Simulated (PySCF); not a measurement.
# isopentyl formate (C₆H₁₂O₂): runs on many settings, part 2 of 2

PySCF 2.14.0. Atoms count from 0.

### 4 NMR shieldings: PBE/SBKJC-VDZ

Job settings and geometry (Å):

```
{"job": {"kind": "nmr", "xc": "PBE", "basis": "SBKJC-VDZ", "pop": false, "scf": {"damp": 0.9, "max_cycle": 77}}, "charge": 0, "multiplicity": 1}
C     -1.879150    -1.372994    -0.271153
C     -0.701874    -0.403395    -0.365422
C     -1.197536     0.989038    -0.749119
C      0.055593    -0.394990     0.968419
C      1.344036     0.424164     0.954575
O      2.295582    -0.135267     0.039627
C      2.547361     0.527000    -1.070040
O      2.093567     1.580685    -1.409148
H     -1.539922    -2.375324    -0.018807
H     -2.578910    -1.043873     0.494245
H     -2.407828    -1.421361    -1.220062
H     -0.023731    -0.761185    -1.148669
H     -1.828135     0.928557    -1.633097
H     -0.368830     1.653062    -0.979073
H     -1.782969     1.421450     0.059906
H      0.308616    -1.422778     1.237262
H     -0.588731     0.012045     1.750316
H      1.152848     1.462840     0.672720
H      1.818214     0.393338     1.939370
H      3.276649    -0.050334    -1.664584
```

Level: GIAO PBE/SBKJC-VDZ NMR shielding, non-relativistic, gas phase.

What it wrote:

```text
damping 0.90 in the first 6 cycles
final grid: 154128 points
cycle   1  E = -71.3401380123  dE = -2.933e+00  |g| = 2.583e+00  |ddm| = 7.724e+00
cycle   2  E = -72.1239242709  dE = -7.838e-01  |g| = 1.838e+00  |ddm| = 2.246e+00
cycle   3  E = -72.4939482666  dE = -3.700e-01  |g| = 1.328e+00  |ddm| = 1.006e+00
cycle   4  E = -72.6797522471  dE = -1.858e-01  |g| = 9.719e-01  |ddm| = 5.708e-01
cycle   5  E = -72.7766987900  dE = -9.695e-02  |g| = 7.202e-01  |ddm| = 3.648e-01
cycle   6  E = -72.6699675525  dE =  1.067e-01  |g| = 9.879e-01  |ddm| = 2.097e+00
cycle   7  E = -72.1461832741  dE =  5.238e-01  |g| = 1.825e+00  |ddm| = 3.688e+00
cycle   8  E = -72.8895740603  dE = -7.434e-01  |g| = 1.837e-01  |ddm| = 2.604e+00
cycle   9  E = -72.8950482592  dE = -5.474e-03  |g| = 1.253e-01  |ddm| = 3.385e-01
cycle  10  E = -72.8972540211  dE = -2.206e-03  |g| = 7.298e-02  |ddm| = 1.789e-01
cycle  11  E = -72.8984677522  dE = -1.214e-03  |g| = 7.386e-03  |ddm| = 8.553e-02
cycle  12  E = -72.8984835346  dE = -1.578e-05  |g| = 1.477e-03  |ddm| = 1.628e-02
cycle  13  E = -72.8984841173  dE = -5.828e-07  |g| = 2.790e-04  |ddm| = 3.348e-03
cycle  14  E = -72.8984841392  dE = -2.189e-08  |g| = 7.196e-05  |ddm| = 7.016e-04
cycle  15  E = -72.8984841406  dE = -1.332e-09  |g| = 2.468e-05  |ddm| = 1.516e-04
cycle  16  E = -72.8984841407  dE = -1.741e-10  |g| = 6.078e-06  |ddm| = 6.473e-05
converged SCF energy = -72.8984841407

GIAO shielding tensors (ppm)
atom      isotropic    diamagn.    paramagn.     s11        s22        s33       span
  0 C          nan         nan         nan        nan        nan        nan        nan
  1 C          nan         nan         nan        nan        nan        nan        nan
  2 C          nan         nan         nan        nan        nan        nan        nan
  3 C          nan         nan         nan        nan        nan        nan        nan
  4 C          nan         nan         nan        nan        nan        nan        nan
  5 O          nan         nan         nan        nan        nan        nan        nan
  6 C          nan         nan         nan        nan        nan        nan        nan
  7 O          nan         nan         nan        nan        nan        nan        nan
  8 H       28.353      29.885      -1.532     24.891     26.092     34.074      9.183
  9 H       28.381      30.344      -1.963     23.235     26.564     35.345     12.109
 10 H       28.173      29.157      -0.984     24.343     26.871     33.305      8.961
 11 H       30.255      34.650      -4.395     26.814     28.570     35.382      8.568
 12 H       31.982      30.997       0.985     29.212     30.609     36.126      6.914
 13 H       30.842      32.809      -1.967     27.165     32.058     33.303      6.137
 14 H       32.131      32.838      -0.708     29.479     31.391     35.522      6.043
 15 H       29.453      32.358      -2.905     26.725     28.398     33.236      6.511
 16 H       29.068      33.123      -4.055     25.772     30.577     30.855      5.083
 17 H       26.792      32.853      -6.061     23.754     25.956     30.667      6.913
 18 H       28.714      30.095      -1.380     24.141     28.908     33.093      8.952
 19 H       26.449      28.104      -1.655     24.191     25.490     29.667      5.476
```

It took 20 s on 1 thread of Intel Xeon at 2.60GHz, shared host.

A normal end doesn't make this result sound: the shieldings of some atoms came out as not-a-number; the basis SBKJC-VDZ leaves the core to a potential or lacks core functions, which properties at the nuclei need.

### 5 Spin-spin couplings: BLYP/6-31G*

Settings changed since step 4:

```diff
@@ -1,2 +1,2 @@
-{"job": {"kind": "nmr", "xc": "PBE", "basis": "SBKJC-VDZ", "pop": false, "scf": {"damp": 0.9, "max_cycle": 77}}, "charge": 0, "multiplicity": 1}
+{"job": {"kind": "j", "xc": "BLYP", "basis": "6-31G*", "scf": {"conv": 0.01, "max_cycle": 70}}, "charge": 0, "multiplicity": 1}
 C     -1.879150    -1.372994    -0.271153
```

With the program's defaults for keys left out, this is: BLYP/6-31G* indirect spin-spin coupling, non-relativistic, gas phase.

What it wrote:

```text
final grid: 154128 points
cycle   1  E = -385.8691251617  dE =  8.590e-01  |g| = 1.109e+00  |ddm| = 4.008e+00
cycle   2  E = -384.8719331135  dE =  9.972e-01  |g| = 2.406e+00  |ddm| = 3.385e+00
cycle   3  E = -386.0414473058  dE = -1.170e+00  |g| = 6.559e-01  |ddm| = 2.750e+00
cycle   4  E = -386.1282946876  dE = -8.685e-02  |g| = 1.747e-01  |ddm| = 6.499e-01
cycle   5  E = -386.1327526575  dE = -4.458e-03  |g| = 7.962e-02  |ddm| = 1.617e-01
converged SCF energy = -386.1327526575

Indirect spin-spin couplings (Hz)
  i      j    bonds     total        FC       PSO       DSO        SD
  0 C    1 C    1     46.262    46.373    -0.330     0.220         -
  0 C    2 C    2     -0.619    -0.471    -0.156     0.008         -
  0 C    3 C    2      1.131     1.250    -0.150     0.031         -
  0 C    4 C    3      5.102     5.109     0.041    -0.048         -
  0 C    8 H    1    140.902   139.201     0.966     0.735         -
  0 C    9 H    1    142.487   140.817     0.914     0.757         -
  0 C   10 H    1    142.073   140.394     0.950     0.729         -
  0 C   11 H    2     -1.808    -1.780     0.035    -0.063         -
  0 C   12 H    3      3.280     3.246    -0.035     0.069         -
  0 C   13 H    3      9.727     9.886     0.249    -0.408         -
  0 C   14 H    3      1.686     1.702     0.001    -0.016         -
  0 C   15 H    3      2.713     2.656    -0.066     0.123         -
  0 C   16 H    3      1.818     1.808    -0.031     0.040         -
  0 C   17 H    4     -0.337    -0.281     0.163    -0.220         -
  1 C    2 C    1     45.639    45.796    -0.388     0.231         -
  1 C    3 C    1     47.713    48.019    -0.573     0.267         -
  1 C    4 C    2     -1.167    -1.169    -0.053     0.056         -
  1 C    5 O    3     -0.609    -0.654     0.072    -0.026         -
  1 C    8 H    2     -1.953    -1.969     0.082    -0.067         -
  1 C    9 H    2     -2.695    -2.731     0.085    -0.049         -
  1 C   10 H    2     -1.833    -1.846     0.077    -0.064         -
  1 C   11 H    1    151.288   149.568     0.463     1.257         -
  1 C   12 H    2     -1.875    -1.904     0.068    -0.039         -
  1 C   13 H    2     -2.383    -2.411     0.020     0.008         -
  1 C   14 H    2     -2.351    -2.382     0.060    -0.029         -
  1 C   15 H    2     -1.579    -1.634     0.006     0.049         -
  1 C   16 H    2     -2.361    -2.426     0.032     0.033         -
  1 C   17 H    3      2.325     2.231    -0.068     0.161         -
  1 C   18 H    3      6.281     6.418     0.208    -0.345         -
  2 C    3 C    2     -0.392    -0.276    -0.146     0.030         -
  2 C    4 C    3      1.037     1.045    -0.044     0.035         -
  2 C    7 O    6     -1.433    -1.441     0.032    -0.023         -
  2 C    8 H    3      8.666     8.850     0.249    -0.433         -
  2 C    9 H    3      2.532     2.535    -0.035     0.033         -
  2 C   10 H    3      1.968     1.964    -0.029     0.033         -
  2 C   11 H    2     -1.012    -1.034     0.052    -0.030         -
  2 C   12 H    1    141.140   139.377     0.980     0.783         -
  2 C   13 H    1    144.303   142.693     0.770     0.841         -
  2 C   14 H    1    140.153   138.373     0.966     0.815         -
  2 C   15 H    3      6.537     6.693     0.251    -0.406         -
  2 C   16 H    3      2.825     2.765    -0.026     0.087         -
  2 C   17 H    4      0.243     0.096    -0.218     0.365         -
  2 C   19 H    6      0.207     0.285     0.122    -0.200         -
  3 C    4 C    1     49.169    49.601    -0.691     0.259         -
  3 C    5 O    2     -2.467    -2.531     0.091    -0.027         -
  3 C    6 C    3      0.542     0.562     0.012    -0.032         -
  3 C    7 O    4     -0.183    -0.222     0.024     0.014         -
  3 C    8 H    3      2.142     2.107    -0.081     0.116         -
  3 C    9 H    3      2.216     2.182    -0.067     0.101         -
  3 C   10 H    3      9.335     9.487     0.231    -0.383         -
  3 C   11 H    2     -1.476    -1.533    -0.012     0.070         -
  3 C   12 H    3      8.164     8.320     0.223    -0.379         -
  3 C   13 H    3      0.751     0.765    -0.075     0.061         -
  3 C   14 H    3      3.137     3.100    -0.100     0.137         -
  3 C   15 H    1    148.202   146.528     0.610     1.063         -
  3 C   16 H    1    147.359   145.659     0.645     1.055         -
  3 C   17 H    2     -1.053    -1.013    -0.059     0.018         -
  3 C   18 H    2     -0.221    -0.158    -0.018    -0.045         -
  3 C   19 H    4     -0.538    -0.435     0.189    -0.292         -
  4 C    5 O    1     15.047    15.683    -0.480    -0.156         -
  4 C    6 C    2     -2.435    -2.189    -0.226    -0.020         -
  4 C    7 O    3     -1.725    -2.208     0.489    -0.006         -
  4 C    9 H    4     -0.205    -0.153     0.119    -0.170         -
  4 C   10 H    4      1.602     1.689     0.178    -0.266         -
  4 C   11 H    3      2.191     2.110    -0.070     0.150         -
  4 C   12 H    4      0.385     0.484     0.149    -0.248         -
  4 C   13 H    4      0.451     0.352    -0.248     0.346         -
  4 C   15 H    2     -4.295    -4.210    -0.119     0.035         -
  4 C   16 H    2      3.672     3.576     0.040     0.056         -
  4 C   17 H    1    161.390   160.368    -0.169     1.191         -
  4 C   18 H    1    161.496   160.442    -0.021     1.075         -
  4 C   19 H    3      4.977     5.270     0.297    -0.589         -
  5 O    6 C    1     25.747    19.676     6.241    -0.170         -
  5 O   15 H    3     -1.024    -0.861    -0.056    -0.107         -
  5 O   16 H    3     -6.626    -6.795    -0.033     0.201         -
  5 O   17 H    2     -1.792    -1.371    -0.441     0.020         -
  5 O   18 H    2     -9.641    -9.301    -0.331    -0.008         -
  5 O   19 H    2    -41.868   -42.685     0.740     0.077         -
  6 C    7 O    1     14.184     3.453    10.842    -0.111         -
  6 C   11 H    5      0.251     0.050    -0.250     0.451         -
  6 C   15 H    4     -0.349    -0.260     0.140    -0.229         -
  6 C   17 H    3      4.802     5.187    -0.558     0.173         -
  6 C   18 H    3      4.445     4.698     0.191    -0.445         -
  6 C   19 H    1    212.373   211.527    -0.533     1.378         -
  7 O   11 H    6     -0.194    -0.067    -0.015    -0.112         -
  7 O   13 H    7     -0.191     0.036     0.107    -0.334         -
  7 O   17 H    4      0.525     0.338     0.457    -0.270         -
  7 O   19 H    2     -6.832    -8.552     1.344     0.376         -
  8 H    9 H    2    -13.707   -12.660     1.343    -2.390         -
  8 H   10 H    2    -13.921   -12.842     1.372    -2.451         -
  8 H   11 H    3      2.687     2.882    -0.118    -0.077         -
  8 H   12 H    4     -0.162     0.450     0.878    -1.491         -
  8 H   13 H    4      2.616     3.239     1.065    -1.687         -
  8 H   14 H    4     -0.849    -0.228     0.910    -1.530         -
  8 H   15 H    4      0.485    -0.095    -1.235     1.815         -
  8 H   16 H    4     -0.408    -0.132     0.185    -0.462         -
  8 H   17 H    5     -0.331     0.044     0.688    -1.064         -
  8 H   18 H    5     -0.247     0.005     0.494    -0.746         -
  9 H   10 H    2    -13.948   -12.894     1.348    -2.402         -
  9 H   11 H    3     11.308    12.380     1.518    -2.590         -
  9 H   12 H    4     -0.345    -0.106     0.052    -0.291         -
  9 H   13 H    4     -0.660    -0.053     0.892    -1.498         -
  9 H   14 H    4      0.284    -0.059    -0.863     1.206         -
  9 H   15 H    4     -0.302    -0.111     0.006    -0.197         -
  9 H   16 H    4      0.372    -0.066    -0.997     1.435         -
  9 H   17 H    5     -0.207     0.013     0.380    -0.600         -
  9 H   18 H    5     -0.247     0.010     0.507    -0.764         -
  9 H   19 H    7     -0.282     0.049     0.575    -0.906         -
 10 H   11 H    3      3.051     3.248    -0.129    -0.068         -
 10 H   12 H    4      0.391    -0.092    -1.062     1.545         -
 10 H   13 H    4     -0.413     0.129     0.743    -1.285         -
 10 H   14 H    4     -0.506    -0.139     0.306    -0.673         -
 10 H   15 H    4     -0.274     0.288     0.810    -1.373         -
 10 H   16 H    4     -0.735    -0.145     0.882    -1.471         -
 10 H   17 H    5     -0.432    -0.105     0.621    -0.949         -
 10 H   19 H    7     -0.210    -0.015     0.304    -0.499         -
 11 H   12 H    3      1.712     1.960    -0.042    -0.206         -
 11 H   13 H    3      3.896     3.954    -0.452     0.395         -
 11 H   14 H    3     10.569    11.614     1.481    -2.526         -
 11 H   15 H    3      1.947     2.062    -0.199     0.085         -
 11 H   16 H    3      9.696    10.701     1.470    -2.476         -
 11 H   17 H    4     -0.321    -0.174    -0.069    -0.078         -
 11 H   18 H    4     -1.051    -0.460     0.908    -1.498         -
 11 H   19 H    6      0.166     0.043    -0.338     0.462         -
 12 H   13 H    2    -14.882   -13.932     1.136    -2.086         -
 12 H   14 H    2    -14.061   -13.058     1.271    -2.274         -
 12 H   15 H    4      1.265     1.872     1.081    -1.688         -
 12 H   16 H    4     -0.615    -0.070     0.809    -1.353         -
 12 H   17 H    5     -0.334    -0.045     0.404    -0.694         -
 12 H   18 H    5     -0.658    -0.108     0.909    -1.458         -
 12 H   19 H    7     -0.323    -0.009     0.431    -0.744         -
 13 H   14 H    2    -13.537   -12.574     1.148    -2.111         -
 13 H   15 H    4     -0.981    -0.372     0.911    -1.520         -
 13 H   16 H    4     -0.428    -0.147     0.158    -0.438         -
 13 H   17 H    5      0.883    -0.335    -2.135     3.352         -
 13 H   18 H    5     -0.334     0.015     0.478    -0.827         -
 13 H   19 H    7     -0.405    -0.081     0.450    -0.774         -
 14 H   15 H    4     -0.580    -0.039     0.839    -1.379         -
 14 H   16 H    4      0.413    -0.143    -1.176     1.732         -
 14 H   17 H    5      0.381     0.092    -0.717     1.006         -
 14 H   18 H    5     -0.216     0.071     0.393    -0.681         -
 14 H   19 H    7     -0.481    -0.014     0.725    -1.192         -
 15 H   16 H    2    -14.213   -13.488     1.005    -1.730         -
 15 H   17 H    3     11.417    12.475     1.404    -2.462         -
 15 H   18 H    3      3.570     3.749    -0.160    -0.019         -
 16 H   17 H    3      1.498     1.642    -0.198     0.055         -
 16 H   18 H    3      1.854     1.992    -0.205     0.067         -
 16 H   19 H    5      0.434     1.008     0.969    -1.543         -
 17 H   18 H    2    -11.681   -10.833     0.841    -1.689         -
 17 H   19 H    4     -2.104    -1.149     1.158    -2.112         -
 18 H   19 H    4     -1.490    -0.772     1.180    -1.899         -
```

It took 17 s on 1 thread of Intel Xeon at 2.60GHz, shared host; peak memory 0.5 GiB.

A normal end doesn't make this result sound: the SCF threshold of 0.01 Eh is far too loose. Its HOMO lies at -6.16 eV, against -9.80 eV in step 3 (BHandHLYP/6-31G), a different level, so the two don't compare directly.

### 6 NMR shieldings: PBE0/6-31G in chloroform

Settings changed since step 5:

```diff
@@ -1,2 +1,2 @@
-{"job": {"kind": "j", "xc": "BLYP", "basis": "6-31G*", "scf": {"conv": 0.01, "max_cycle": 70}}, "charge": 0, "multiplicity": 1}
+{"job": {"kind": "nmr", "xc": "PBE0", "basis": "6-31G", "solvent": "chloroform", "pop": false, "scf": {"conv": 1e-07}}, "charge": 0, "multiplicity": 1}
 C     -1.879150    -1.372994    -0.271153
```

With the program's defaults for keys left out, this is: GIAO PBE0/6-31G NMR shielding, non-relativistic, IEF-PCM chloroform.

What it wrote:

```text
final grid: 154128 points
cycle   1  E = -385.5868238601  dE =  1.141e+00  |g| = 8.758e-01  |ddm| = 3.951e+00
cycle   2  E = -385.2993073947  dE =  2.875e-01  |g| = 1.498e+00  |ddm| = 1.972e+00
cycle   3  E = -385.7380154139  dE = -4.387e-01  |g| = 2.667e-01  |ddm| = 1.372e+00
cycle   4  E = -385.7519666884  dE = -1.395e-02  |g| = 5.816e-02  |ddm| = 2.527e-01
cycle   5  E = -385.7524893008  dE = -5.226e-04  |g| = 2.150e-02  |ddm| = 4.954e-02
cycle   6  E = -385.7525983780  dE = -1.091e-04  |g| = 2.861e-03  |ddm| = 2.009e-02
cycle   7  E = -385.7526001224  dE = -1.744e-06  |g| = 8.775e-04  |ddm| = 3.515e-03
cycle   8  E = -385.7526002983  dE = -1.759e-07  |g| = 1.303e-04  |ddm| = 1.044e-03
cycle   9  E = -385.7526003019  dE = -3.579e-09  |g| = 5.675e-05  |ddm| = 1.844e-04
converged SCF energy = -385.7526003019

GIAO shielding tensors (ppm)
atom      isotropic    diamagn.    paramagn.     s11        s22        s33       span
  0 C      176.530     246.607     -70.076    157.003    171.056    201.532     44.529
  1 C      176.597     239.331     -62.734    168.331    180.092    181.367     13.035
  2 C      180.413     248.014     -67.602    167.177    172.587    201.475     34.298
  3 C      161.054     243.449     -82.395    146.622    158.826    177.713     31.091
  4 C      143.777     245.477    -101.700     98.745    150.674    181.913     83.168
  5 O      129.243     405.288    -276.045    -51.334    188.973    250.092    301.426
  6 C       44.178     247.597    -203.419    -49.255     76.961    104.827    154.082
  7 O      -62.640     398.387    -461.027   -350.243   -178.730    341.052    691.295
  8 H       31.888      30.405       1.483     27.128     29.713     38.825     11.697
  9 H       32.002      30.641       1.362     28.605     29.872     37.530      8.925
 10 H       31.768      30.676       1.092     27.165     29.402     38.737     11.573
 11 H       31.336      31.676      -0.341     26.766     31.372     35.868      9.102
 12 H       32.021      31.497       0.525     27.598     29.686     38.780     11.182
 13 H       31.042      30.907       0.135     24.876     31.095     37.157     12.280
 14 H       32.389      31.427       0.961     29.167     29.936     38.062      8.896
 15 H       30.787      31.590      -0.803     25.579     30.806     35.977     10.398
 16 H       31.645      31.551       0.094     27.795     30.755     36.384      8.589
 17 H       27.179      30.345      -3.166     24.455     27.555     29.527      5.072
 18 H       28.874      30.586      -1.712     23.040     28.187     35.396     12.356
 19 H       24.096      25.660      -1.565     20.542     22.657     29.088      8.547
```

Run time: 13 s. Hardware: 1 thread of Intel Xeon at 2.60GHz, shared host; peak memory 0.81 GiB.

In short: σ C6 44.2, C4 143.8, C3 161.1, C1 176.6, H19 24.10, H17 28.03 ppm (means over like atoms).

### 7 Side by side: NMR shifts

Isotropic shieldings (ppm) of some atoms, chosen among heavy atoms and hydrogens apart, means over like atoms, with basis size and wall time:

| run | C6 | C3 | C1 | C0 | H19 | H17 | O5 | functions | time |
| --- | --- | --- | --- | --- | --- | --- | --- | --- | --- |
| HCTH407/6-31G | 51.0 | 155.1 | 169.0 | 173.1 | 24.41 | 28.14 | 118.8 | 96 | 36 s |
| PBE0/6-31G in chloroform | 44.2 | 161.1 | 176.6 | 178.5 | 24.10 | 28.03 | 129.2 | 96 | 13 s |

### 8 Summary of results

This closing draws on all 2 parts.

| quantity | value |
| --- | --- |
| 13C shifts against TMS (HCTH407/6-31G, means over atoms taken as alike) | 145.6, 58.1, 41.5, 27.6, 23.5 ppm |
| 1H shifts against TMS (HCTH407/6-31G, means over atoms taken as alike) | 8.63, 4.90, 1.80, 1.77, 1.21 ppm |
| 17O shifts against H2O (HCTH407/6-31G) | 372.7, 195.6 ppm |
| largest coupling of the table (BHandHLYP/6-31G) | 1J(C,H) C6–H19, 232.4 Hz |
| range of the shielding of O5 | 118.8 to 129.2 ppm |
| property runs in this session | 5, of which 0 failed and 2 gave unsound results |

What this shows: Single values in the summary come from the first sound run of each kind (HCTH407/6-31G; BHandHLYP/6-31G), which need not be the best level. At HCTH407/6-31G: The widest tensor belongs to O7: span 649 ppm, with a paramagnetic part of -457 ppm. In the run at BHandHLYP/6-31G, the largest coupling of the table is C6–H19, 232.4 Hz, of which the Fermi-contact term gives 231.3 Hz. Couplings across rotatable bonds belong to this one conformer; where others are populated, the observed values are averages, and the simulated multiplets take (2 J gauche + J anti)/3 across rotating chain bonds. Across the 2 runs the shielding of O5 moves most, between 118.8 (HCTH407/6-31G) and 129.2 ppm (PBE0/6-31G in chloroform). Couplings from bases without tight functions are rough.
